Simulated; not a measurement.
# NaIn2: one candidate structure, part 3 of 3

Where does NaIn2 go from the start given, anatase type (I4_1/amd, No. 141)?

DFT PBE, scalar-relativistic, plane waves, PAW.

## (4) The relaxation

File input.yaml:

```yaml
crystal:
  lattice:
    - [-3.0094432173, 3.0094432173, 5.0034360307]
    - [3.0094432173, -3.0094432173, 5.0034360307]
    - [3.0094432173, 3.0094432173, -5.0034360307]
  atoms:
    - { symbol: Na, position: [0.0, 0.0, 0.0] }
    - { symbol: Na, position: [0.75, 0.25, 0.5] }
    - { symbol: In, position: [0.3390519853, 0.3390519853, 0.0] }
    - { symbol: In, position: [0.0890519853, 0.5890519853, 0.5] }
    - { symbol: In, position: [0.4109480147, 0.9109480147, 0.5] }
    - { symbol: In, position: [0.6609480147, 0.6609480147, 0.0] }
basis:
  ecutwfc: 420
kpoints:
  mp_grid: { grid: [10, 10, 10] }
hamiltonian:
  xc: pbe
scf:
  occupations: { method: gaussian, width: 0.1 }
output:
  forces: true
  stress: true
  eigenvalues: true
relax:
  adjacent_minimum: "off"
  f_tol: 0.01
  max_steps: 80
  cell: { stress_tol: 0.05 }
```

On the command line:

```sh
$ dft run input.yaml --threads 1 --pin off --max-ram 2560MiB --backend cpu --events-out ev --progress --plain --runs-dir out
```

Log:

```text
Warning: RAYON_NUM_THREADS=1 ignored (pool sized by the plan → 1); use --threads N
Engine: dft, x86_64-unknown-linux-gnu
Pseudopotentials: kind: paw
Pseudopotential: Na, paw, valence charge 9, recommended cutoff 420 eV (normal), Na.paw
Pseudopotential: In, paw, valence charge 13, recommended cutoff 420 eV (normal), In.paw
Functional definition: PBE
  parameter kappa = 0.804
  parameter beta = 0.06672455060314922
  exchange = pbe_x(kappa = kappa, mu = beta*pi^2/3)
  correlation = pbe_c(beta = beta)
Crystal: 6 atoms, lattice volume = 181.259 Å³
Basis set: ecut = 420 eV, 3473 PW (Γ), exchange–correlation on 90×90×90 points (8 copies of the dense FFT grid, shifted against one another)
Bands: 42, of which v1, the nominal top of the filled ones, is band 35 counted from 1 (34 counted from 0)
Symmetry: 16 space group operations
Space group: I41/amd (ITA 141), of the structure as read, at distance tolerance 5.7e-5 Å
k-points: 102 of 1000
Non-local potential: Na, projectors of the file, l = 0: 3, l = 1: 2, l = 2: 1
Non-local potential: In, projectors of the file, l = 0: 2, l = 1: 2, l = 2: 2, l = 3: 2
PAW form: soft (Blöchl's): semilocal exchange-correlation on the pseudo side does not see the compensation charge
PAW one-centre angular grid: Na, 110 points (default); XC on 64 Gauss nodes
PAW one-centre angular grid: In, 590 points (default); XC on 64 Gauss nodes
Initial density: superposition of atomic densities (neutral atoms: chi_scale 0, normalization atom), corrected by the library's trained network
Initial wavefunctions: pseudopotential atomic-orbital guess
Functional: x = pbe(κ = 0.804, μ = 0.2195149727645171), c = pbe(β = 0.06672455060314922)
SCF iter   1: F=—  HF=-25363.869827 eV  |F-HF|=—  |Δ(HF+E_count)|=         —  Δρ=1.34e-3  dr2=5.56e-3  ethr=1.77e-3  ⟨swp⟩=6.8  Hψ=17626  notcnv=0
preconditioner: auto → Kerker (q_TF=auto, 2.328 Å⁻¹)  [metal: Δε(μ)=0.015 eV  Ē_g=13.764 eV  σ=0.100 eV  W_gap=0.09  n_scr=34 (ndim 8)  ℏωp=20.3 eV  f_vac=0.000  D(μ)=3.14/eV (n_scr^D=14)]
SCF iter   2: F=—  HF=-25363.868275 eV  |F-HF|=—  |Δ(HF+E_count)|=   1.55e-3  Δρ=8.91e-4  dr2=2.27e-3  ethr=7.94e-6  ⟨swp⟩=1.9  Hψ=6170  notcnv=0  defer=2
SCF iter   3: F=—  HF=-25363.868058 eV  |F-HF|=—  |Δ(HF+E_count)|=   2.17e-4  Δρ=2.77e-4  dr2=1.37e-4  ethr=3.25e-6  ⟨swp⟩=2.8  Hψ=6852  notcnv=0  defer=2
SCF iter   4: F=—  HF=-25363.868022 eV  |F-HF|=—  |Δ(HF+E_count)|=   3.63e-5  Δρ=1.07e-4  dr2=2.15e-5  ethr=1.96e-7  ⟨swp⟩=2.0  Hψ=6577  notcnv=0  defer=2
SCF iter   5: F=—  HF=-25363.868080 eV  |F-HF|=—  |Δ(HF+E_count)|=   5.81e-5  Δρ=3.09e-5  dr2=1.55e-6  ethr=3.08e-8  ⟨swp⟩=2.0  Hψ=6882  notcnv=0  defer=2
SCF iter   6: F=—  HF=-25363.868080 eV  |F-HF|=—  |Δ(HF+E_count)|=   3.92e-7  Δρ=8.44e-6  dr2=1.08e-7  ethr=2.22e-9  ⟨swp⟩=2.0  Hψ=6773  notcnv=0  defer=2
SCF iter   7: F=-25363.868080 eV  HF=-25363.868080 eV  |F-HF|=3.64e-10  |Δ(HF+E_count)|=   4.11e-8  Δρ=3.10e-6  dr2=1.30e-8  ethr=1.43e-10  ⟨swp⟩=8.7  Hψ=15241  notcnv=0
SCF 1 converged in 7 iterations: F = -25363.868080 eV  dr2 = 1.30e-8
relax step   1: F+E_penalty+E_count = -25363.86808017 eV  Δ(F+E_penalty+E_count) = +0.000e0 eV  max|allowed force component| = 1.303e-1 eV/Å  Δτ_max = 0.0000 Å  P = +0.151 GPa  Ω = 181.259 Å³  (7 SCF iters, dr2 threshold 1.00e-7 eV, accepted)
Crystal: 6 atoms, lattice volume = 182.205 Å³
Basis set: ecut = 420 eV, 3505 PW (Γ), exchange–correlation on 90×90×90 points (8 copies of the dense FFT grid, shifted against one another)
Initial density: handed on by an earlier stage of this run
Initial wavefunctions: those handed on with the density
iter 1 solved again at ethr=2.70e-6 eV; its pass at ethr=3.10e-3 eV (dr2=1.89e-3 eV) is discarded
SCF iter   1: F=—  HF=-25363.894132 eV  |F-HF|=—  |Δ(HF+E_count)|=         —  Δρ=1.01e-3  dr2=1.90e-3  ethr=2.70e-6  ⟨swp⟩=2.0  Hψ=22982  notcnv=0
preconditioner: auto → Kerker (q_TF=auto, 2.326 Å⁻¹)  [metal: Δε(μ)=0.043 eV  Ē_g=13.768 eV  σ=0.100 eV  W_gap=0.24  n_scr=34 (ndim 8)  ℏωp=20.2 eV  f_vac=0.000  D(μ)=2.93/eV (n_scr^D=14)]
SCF iter   2: F=—  HF=-25363.893897 eV  |F-HF|=—  |Δ(HF+E_count)|=   2.35e-4  Δρ=6.34e-4  dr2=9.59e-4  ethr=2.70e-6  ⟨swp⟩=1.0  Hψ=4284  notcnv=0
SCF iter   3: F=—  HF=-25363.893665 eV  |F-HF|=—  |Δ(HF+E_count)|=   2.32e-4  Δρ=1.13e-4  dr2=4.50e-5  ethr=1.37e-6  ⟨swp⟩=2.0  Hψ=4853  notcnv=0
SCF iter   4: F=—  HF=-25363.893711 eV  |F-HF|=—  |Δ(HF+E_count)|=   4.61e-5  Δρ=3.90e-5  dr2=5.40e-6  ethr=6.44e-8  ⟨swp⟩=2.0  Hψ=5074  notcnv=0
SCF iter   5: F=-25363.893710 eV  HF=-25363.893710 eV  |F-HF|=2.93e-7  |Δ(HF+E_count)|=   1.04e-6  Δρ=1.26e-5  dr2=5.76e-7  ethr=8.57e-10  ⟨swp⟩=4.6  Hψ=20042  notcnv=0
SCF 2 converged in 5 iterations: F = -25363.893710 eV  dr2 = 5.76e-7
relax step   2: F+E_penalty+E_count = -25363.89370991 eV  Δ(F+E_penalty+E_count) = -2.563e-2 eV  max|allowed force component| = 5.371e-2 eV/Å  Δτ_max = 0.0295 Å  P = +0.123 GPa  Ω = 182.205 Å³  energy of the carried Pulay correction = -1.413e-4 eV  (5 SCF iters, dr2 threshold 6.00e-7 eV, accepted)
Crystal: 6 atoms, lattice volume = 184.190 Å³
Basis set: ecut = 420 eV, 3585 PW (Γ), exchange–correlation on 90×90×90 points (8 copies of the dense FFT grid, shifted against one another)
iter 1 solved again at ethr=3.71e-6 eV; its pass at ethr=3.10e-3 eV (dr2=2.60e-3 eV) is discarded
SCF iter   1: F=—  HF=-25363.903843 eV  |F-HF|=—  |Δ(HF+E_count)|=         —  Δρ=1.04e-3  dr2=2.69e-3  ethr=3.71e-6  ⟨swp⟩=1.2  Hψ=23340  notcnv=0
preconditioner: auto → Kerker (q_TF=auto, 2.322 Å⁻¹)  [metal: Δε(μ)=0.004 eV  Ē_g=13.765 eV  σ=0.100 eV  W_gap=0.02  n_scr=34 (ndim 8)  ℏωp=20.1 eV  f_vac=0.000  D(μ)=3.19/eV (n_scr^D=14)]
SCF iter   2: F=—  HF=-25363.903518 eV  |F-HF|=—  |Δ(HF+E_count)|=   3.25e-4  Δρ=6.77e-4  dr2=1.36e-3  ethr=3.71e-6  ⟨swp⟩=1.0  Hψ=4284  notcnv=0
SCF iter   3: F=—  HF=-25363.903200 eV  |F-HF|=—  |Δ(HF+E_count)|=   3.18e-4  Δρ=1.20e-4  dr2=5.39e-5  ethr=1.95e-6  ⟨swp⟩=2.0  Hψ=4774  notcnv=0
SCF iter   4: F=—  HF=-25363.903245 eV  |F-HF|=—  |Δ(HF+E_count)|=   4.49e-5  Δρ=6.04e-5  dr2=8.29e-6  ethr=7.70e-8  ⟨swp⟩=2.7  Hψ=7750  notcnv=0
SCF iter   5: F=—  HF=-25363.903246 eV  |F-HF|=—  |Δ(HF+E_count)|=   1.41e-6  Δρ=1.41e-5  dr2=6.22e-7  ethr=1.18e-8  ⟨swp⟩=2.0  Hψ=6702  notcnv=0
SCF iter   6: F=-25363.903246 eV  HF=-25363.903246 eV  |F-HF|=3.20e-8  |Δ(HF+E_count)|=   7.03e-8  Δρ=5.77e-6  dr2=8.03e-8  ethr=6.57e-10  ⟨swp⟩=6.1  Hψ=15811  notcnv=0
SCF 3 converged in 6 iterations: F = -25363.903246 eV  dr2 = 8.03e-8
relax step   3: F+E_penalty+E_count = -25363.90324609 eV  Δ(F+E_penalty+E_count) = -9.536e-3 eV  max|allowed force component| = 3.241e-2 eV/Å  Δτ_max = 0.0203 Å  P = +0.003 GPa  Ω = 184.190 Å³  energy of the carried Pulay correction = -4.342e-4 eV  (6 SCF iters, dr2 threshold 4.60e-7 eV, accepted)
Crystal: 6 atoms, lattice volume = 184.065 Å³
iter 1 solved again at ethr=1.71e-7 eV; its pass at ethr=3.10e-3 eV (dr2=1.20e-4 eV) is discarded
SCF iter   1: F=—  HF=-25363.903850 eV  |F-HF|=—  |Δ(HF+E_count)|=         —  Δρ=3.05e-4  dr2=1.21e-4  ethr=1.71e-7  ⟨swp⟩=3.0  Hψ=22902  notcnv=0
preconditioner: auto → Kerker (q_TF=auto, 2.322 Å⁻¹)  [metal: Δε(μ)=0.010 eV  Ē_g=13.746 eV  σ=0.100 eV  W_gap=0.06  n_scr=34 (ndim 8)  ℏωp=20.1 eV  f_vac=0.000  D(μ)=3.30/eV (n_scr^D=14)]
SCF iter   2: F=—  HF=-25363.903834 eV  |F-HF|=—  |Δ(HF+E_count)|=   1.62e-5  Δρ=1.80e-4  dr2=5.85e-5  ethr=1.71e-7  ⟨swp⟩=1.0  Hψ=4284  notcnv=0
SCF iter   3: F=—  HF=-25363.903873 eV  |F-HF|=—  |Δ(HF+E_count)|=   3.87e-5  Δρ=2.87e-5  dr2=4.96e-6  ethr=8.36e-8  ⟨swp⟩=2.0  Hψ=4965  notcnv=0
SCF iter   4: F=—  HF=-25363.903872 eV  |F-HF|=—  |Δ(HF+E_count)|=   9.89e-7  Δρ=1.25e-5  dr2=8.42e-7  ethr=7.08e-9  ⟨swp⟩=2.0  Hψ=4685  notcnv=0
SCF iter   5: F=-25363.903872 eV  HF=-25363.903872 eV  |F-HF|=1.72e-8  |Δ(HF+E_count)|=   2.63e-7  Δρ=4.08e-6  dr2=5.02e-8  ethr=9.38e-11  ⟨swp⟩=3.9  Hψ=17722  notcnv=0
SCF 4 converged in 5 iterations: F = -25363.903872 eV  dr2 = 5.02e-8
relax step   4: F+E_penalty+E_count = -25363.90387162 eV  Δ(F+E_penalty+E_count) = -6.255e-4 eV  max|allowed force component| = 4.657e-3 eV/Å  Δτ_max = 0.0112 Å  P = -0.033 GPa  Ω = 184.065 Å³  energy of the carried Pulay correction = -4.158e-4 eV  (5 SCF iters, dr2 threshold 6.57e-8 eV, accepted)
Crystal: 6 atoms, lattice volume = 183.831 Å³
Basis set: ecut = 420 eV, 3577 PW (Γ), exchange–correlation on 90×90×90 points (8 copies of the dense FFT grid, shifted against one another)
iter 1 solved again at ethr=5.76e-9 eV; its pass at ethr=3.10e-3 eV (dr2=4.03e-6 eV) is discarded
SCF iter   1: F=—  HF=-25363.903952 eV  |F-HF|=—  |Δ(HF+E_count)|=         —  Δρ=3.92e-5  dr2=5.03e-6  ethr=5.76e-9  ⟨swp⟩=3.0  Hψ=22303  notcnv=0
preconditioner: auto → Kerker (q_TF=auto, 2.323 Å⁻¹)  [metal: Δε(μ)=0.010 eV  Ē_g=13.751 eV  σ=0.100 eV  W_gap=0.06  n_scr=34 (ndim 8)  ℏωp=20.1 eV  f_vac=0.000  D(μ)=3.29/eV (n_scr^D=14)]
SCF iter   2: F=—  HF=-25363.903946 eV  |F-HF|=—  |Δ(HF+E_count)|=   6.49e-6  Δρ=2.49e-5  dr2=2.23e-6  ethr=5.76e-9  ⟨swp⟩=2.0  Hψ=7595  notcnv=0
SCF iter   3: F=—  HF=-25363.903945 eV  |F-HF|=—  |Δ(HF+E_count)|=   5.79e-7  Δρ=6.42e-6  dr2=2.13e-7  ethr=3.19e-9  ⟨swp⟩=2.0  Hψ=4714  notcnv=0
SCF iter   4: F=—  HF=-25363.903945 eV  |F-HF|=—  |Δ(HF+E_count)|=   5.29e-8  Δρ=2.64e-6  dr2=1.66e-8  ethr=3.04e-10  ⟨swp⟩=3.0  Hψ=7962  notcnv=0
SCF iter   5: F=-25363.903945 eV  HF=-25363.903945 eV  |F-HF|=8.69e-10  |Δ(HF+E_count)|=  2.04e-10  Δρ=7.77e-7  dr2=1.50e-9  ethr=9.68e-12  ⟨swp⟩=4.0  Hψ=12607  notcnv=0
SCF 5 converged in 5 iterations: F = -25363.903945 eV  dr2 = 1.50e-9
relax step   5: F+E_penalty+E_count = -25363.90394500 eV  Δ(F+E_penalty+E_count) = -7.338e-5 eV  max|allowed force component| = 3.853e-4 eV/Å  Δτ_max = 0.0005 Å  P = -0.003 GPa  Ω = 183.831 Å³  energy of the carried Pulay correction = -3.815e-4 eV  (5 SCF iters, dr2 threshold 6.78e-9 eV, accepted)
Initial wavefunctions: pseudopotential atomic-orbital guess (no wavefunctions were taken with the density)
iter 1 solved again at ethr=4.50e-8 eV; its pass at ethr=3.10e-3 eV (dr2=3.15e-5 eV) is discarded
SCF iter   1: F=—  HF=-25363.902910 eV  |F-HF|=—  |Δ(HF+E_count)|=         —  Δρ=2.32e-4  dr2=2.57e-6  ethr=4.50e-8  ⟨swp⟩=3.2  Hψ=29659  notcnv=0
preconditioner: auto → Kerker (q_TF=auto, 2.323 Å⁻¹)  [metal: Δε(μ)=0.010 eV  Ē_g=13.752 eV  σ=0.100 eV  W_gap=0.06  n_scr=34 (ndim 8)  ℏωp=20.1 eV  f_vac=0.000  D(μ)=3.29/eV (n_scr^D=14)]
SCF iter   2: F=—  HF=-25363.903941 eV  |F-HF|=—  |Δ(HF+E_count)|=   1.03e-3  Δρ=1.17e-4  dr2=6.54e-7  ethr=3.67e-9  ⟨swp⟩=2.0  Hψ=7878  notcnv=0
SCF iter   3: F=—  HF=-25363.904276 eV  |F-HF|=—  |Δ(HF+E_count)|=   3.35e-4  Δρ=4.85e-6  dr2=9.25e-9  ethr=9.34e-10  ⟨swp⟩=2.0  Hψ=7893  notcnv=0
SCF iter   4: F=—  HF=-25363.904276 eV  |F-HF|=—  |Δ(HF+E_count)|=   4.73e-7  Δρ=1.13e-6  dr2=4.71e-9  ethr=1.32e-11  ⟨swp⟩=2.0  Hψ=7869  notcnv=0
SCF iter   5: F=—  HF=-25363.904276 eV  |F-HF|=—  |Δ(HF+E_count)|=   3.20e-9  Δρ=4.44e-7  dr2=9.30e-10  ethr=6.72e-12  ⟨swp⟩=2.0  Hψ=4929  notcnv=0
SCF iter   6: F=—  HF=-25363.904276 eV  |F-HF|=—  |Δ(HF+E_count)|=  1.67e-10  Δρ=1.54e-7  dr2=8.57e-11  ethr=1.33e-12  ⟨swp⟩=2.0  Hψ=7662  notcnv=0
SCF iter   7: F=-25363.904276 eV  HF=-25363.904276 eV  |F-HF|=7.28e-12  |Δ(HF+E_count)|=  5.82e-11  Δρ=4.22e-8  dr2=9.14e-12  ethr=1.00e-12  ⟨swp⟩=4.3  Hψ=12940  notcnv=0
SCF 6 converged in 7 iterations: F = -25363.904276 eV  dr2 = 9.14e-12
relax step   6: F+E_penalty+E_count = -25363.90427624 eV  Δ(F+E_penalty+E_count) = -3.312e-4 eV  max|allowed force component| = 4.249e-4 eV/Å  Δτ_max = 0.0000 Å  P = -0.005 GPa  Ω = 183.831 Å³  stress off target by 6.69e-3 GPa  SCF on the basis re-selected at this cell (its energy is not comparable with the rows above)  (7 SCF iters)
basis re-selected at this cell: Δ(F+E_penalty+E_count) = -3.312e-4 eV, ΔP = -0.002 GPa vs the last step (what re-selecting the basis moved, of the pressure what is left beyond the Pulay correction that the steps carried, after the strain that the cell walked since its last selection, with what the two solves' SCF thresholds leave and, on support functions, any second-order correction that the steps lacked; it is no measure of the basis error at this ecutwfc). This SCF's stress stands 6.69e-3 GPa from its target on what of the cell is left free (relax.cell.stress_tol is 5.00e-2 GPa) and its largest allowed force component is 4.25e-4 eV/Å (relax.f_tol is 1.00e-2 eV/Å): within both
SCF converged after 7 iterations
Free energy (F): -25363.904276 eV
Harris-Foulkes:  -25363.904276 eV  (|F-HF|=7.28e-12)
Internal energy: -25363.887812 eV  (E = F + TS)
E sigma→0 (E₀):  -25363.896044 eV
Entropy (-TS):   -0.016464 eV (-2.744 meV/atom)
Fermi energy:    6.210048 eV
--- Per-component energies (eV) ---
  E_band       = -697.229053
  E_kinetic    = 1202.969094
  E_local      = -7721.471884  (includes V_loc(G=0)·N_el)
  E_nonlocal   = 1693.060346
  E_hartree    = 2948.558306
  E_xc         = -940.055254
  E_vxc        = -497.284134  (∫ρ·V_xc dr)
  E_paw        = -17132.255475  (= ΣΔE_a)
  E_vpaw       = -1271.619119  (= ΣTr[D̂ρ^β])
  E_aug_tail   = 0.000039  (compensation charges beyond the density's cutoff)
  E_ewald      = -5414.692984
  E_smearing   = -0.016464  (= −TS)
  E_closure    = 0.000000  (closes the sum)
  Σ components = -25363.904276   (vs F -25363.904276, Δ=0.00e0)
--- Forces (eV/Å), atoms counted from 1 ---
  atom   1  Na    -0.00000000     0.00000000    -0.00000000
  atom   2  Na     0.00000000     0.00000000     0.00000000
  atom   3  In     0.00000000     0.00000000     0.00042491
  atom   4  In     0.00000000     0.00000000     0.00042491
  atom   5  In    -0.00000000     0.00000000    -0.00042491
  atom   6  In    -0.00000000    -0.00000000    -0.00042491
  max |Σ_I F_I| component: 1.04e-17 eV/Å
--- Stress (GPa, compression-positive) ---
       -0.004285       0.000000       0.000000
        0.000000      -0.004285      -0.000000
        0.000000      -0.000000      -0.006687
  P = ⅓ Tr σ = -0.0051 GPa (-0.051 kbar)
--- Band table (eV; the first three rows and the last of 102) ---
  k-point 0: bands = ["-46.4069", "-46.4063", "-18.3381", "-18.3381", "-18.3324", "-18.3324", "-18.3283", "-18.3206", "-8.5477", "-8.5467", "-8.4713", "-8.4288", "-8.4257", "-8.4005", "-8.4005", "-8.3651", "-8.3316", "-8.3316", "-8.2336", "-8.2336", "-8.2292", "-8.2287", "-8.2118", "-8.2118", "-8.2098", "-8.2088", "-8.1633", "-8.0364", "-1.5694", "2.2973", "3.2820", "3.3327", "5.0739", "5.0739", "5.1773", "5.8138", "5.8138", "6.0583", "7.4051", "7.8458", "7.8458", "10.1494"]
  k-point 1: bands = ["-46.4069", "-46.4063", "-18.3381", "-18.3380", "-18.3329", "-18.3325", "-18.3277", "-18.3207", "-8.5472", "-8.5409", "-8.4716", "-8.4300", "-8.4200", "-8.3953", "-8.3899", "-8.3653", "-8.3343", "-8.3300", "-8.2433", "-8.2329", "-8.2319", "-8.2315", "-8.2171", "-8.2169", "-8.2131", "-8.2130", "-8.1503", "-8.0412", "-1.4996", "2.2384", "2.9332", "3.0527", "5.1841", "5.2328", "5.4337", "5.5362", "5.9203", "6.7689", "7.4163", "7.5833", "7.9451", "10.4429"]
  k-point 2: bands = ["-46.4069", "-46.4064", "-18.3381", "-18.3376", "-18.3341", "-18.3330", "-18.3265", "-18.3209", "-8.5435", "-8.5237", "-8.4730", "-8.4311", "-8.4038", "-8.3808", "-8.3659", "-8.3645", "-8.3448", "-8.3266", "-8.2617", "-8.2525", "-8.2433", "-8.2309", "-8.2285", "-8.2251", "-8.2246", "-8.1980", "-8.1368", "-8.0547", "-1.2918", "2.1016", "2.2072", "2.6426", "4.7041", "5.1249", "6.2099", "6.2209", "6.3771", "6.9409", "7.6457", "8.1003", "8.2336", "10.8093"]
  k-point 101: bands = ["-46.4066", "-46.4066", "-18.3392", "-18.3392", "-18.3312", "-18.3312", "-18.3245", "-18.3245", "-8.5412", "-8.5412", "-8.4574", "-8.4574", "-8.4174", "-8.4174", "-8.3950", "-8.3950", "-8.3126", "-8.3126", "-8.2451", "-8.2451", "-8.2305", "-8.2305", "-8.2142", "-8.2142", "-8.2096", "-8.2096", "-8.0847", "-8.0847", "-0.2161", "-0.2161", "2.8567", "2.8567", "3.9090", "3.9090", "7.3526", "7.3526", "8.0245", "8.0245", "8.7695", "8.7695", "10.0513", "10.0513"]
--- Relaxed structure (5 steps of the walk, 5 accepted, 1 SCFs on fresh bases) ---
  F+E_penalty+E_count = -25363.90427624 eV   max|allowed force component| = 4.249e-4 eV/Å   (the final SCF, on the basis selected at the relaxed cell)
  cell:  # Å, volume = 183.8305 Å³
    - [-3.069077162507523, 3.069077162507523, 4.879125571029695]
    - [3.069077162507523, -3.069077162507523, 4.879125571029695]
    - [3.069077162507523, 3.069077162507523, -4.879125571029695]
  atoms:
    - { symbol: Na, position: [2.3113762426899166e-19, 2.3113762426899123e-19, -3.243141845136351e-34] }
    - { symbol: Na, position: [0.7500000000000002, 0.25, 0.5000000000000001] }
    - { symbol: In, position: [0.34295846535129526, 0.34295846535129526, 1.9359851967730262e-34] }
    - { symbol: In, position: [0.09295846535129522, 0.5929584653512954, 0.5000000000000001] }
    - { symbol: In, position: [0.4070415346487047, 0.9070415346487046, 0.5] }
    - { symbol: In, position: [0.6570415346487047, 0.6570415346487047, -2.5241089187593024e-35] }
```

It took 3 min on 1 thread of Intel Xeon at 2.60GHz (Ice Lake), shared host; peak memory 0.87 GiB.

Step by step:

| step | E - E(step 1) (eV/cell) | largest force component (eV/Å) | pressure (GPa) | volume (Å³) |
| --- | --- | --- | --- | --- |
| 1 | 0.0000 | 0.1303 | 0.15 | 181.26 |
| 2 | -0.0256 | 0.0537 | 0.12 | 182.20 |
| 3 | -0.0352 | 0.0324 | 0.00 | 184.19 |
| 4 | -0.0358 | 0.0047 | -0.03 | 184.06 |
| 5 | -0.0359 | 0.0004 | 0.00 | 183.83 |
| 6 | -0.0362 | 0.0004 | -0.01 | 183.83 |

Step 1 is the start. Step 6 repeats the geometry before it on a plane-wave basis chosen anew for that cell, so its energy need not be comparable with the rows above.

Lengths and angles in the start's conventional setting:

|  | before | after | change |
| --- | --- | --- | --- |
| a (Å) | 6.019 | 6.138 | +2.0 % |
| b (Å) | 6.019 | 6.138 | +2.0 % |
| c (Å) | 10.007 | 9.758 | -2.5 % |
| volume (Å³/atom) | 30.21 | 30.64 | +1.4 % |
| shortest distance (Å) | 3.094 | 3.065 | -0.9 % |
| space group (0.01 Å) | I4_1/amd | I4_1/amd | same |

The run keeps the 16 symmetry operations of the start, so it could not have lowered the symmetry.

## (5) Results

This closing draws on all 3 parts. Changes of volume or cell count from the first structure of part 1.

Formation energies count from the elements, computed with the same settings in runs not shown here.

```
                          quantity                                                                      value
               cell (conventional)  a = 6.138 Å, b = 6.138 Å, c = 9.758 Å, α = 90.00°, β = 90.00°, γ = 90.00°
                       space group                                                         I4_1/amd (No. 141)
                            volume                                                              30.64 Å³/atom
                   gap on the mesh                                                               none (metal)
formation energy from the elements                                                             +0.053 eV/atom
```

The space group stayed I4_1/amd, and from the first guess the volume went from 31.57 to 30.64 Å³/atom. The formation energy of +0.05 eV/atom is positive, so the elements lie lower than this structure; another structure of the compound can lie lower.
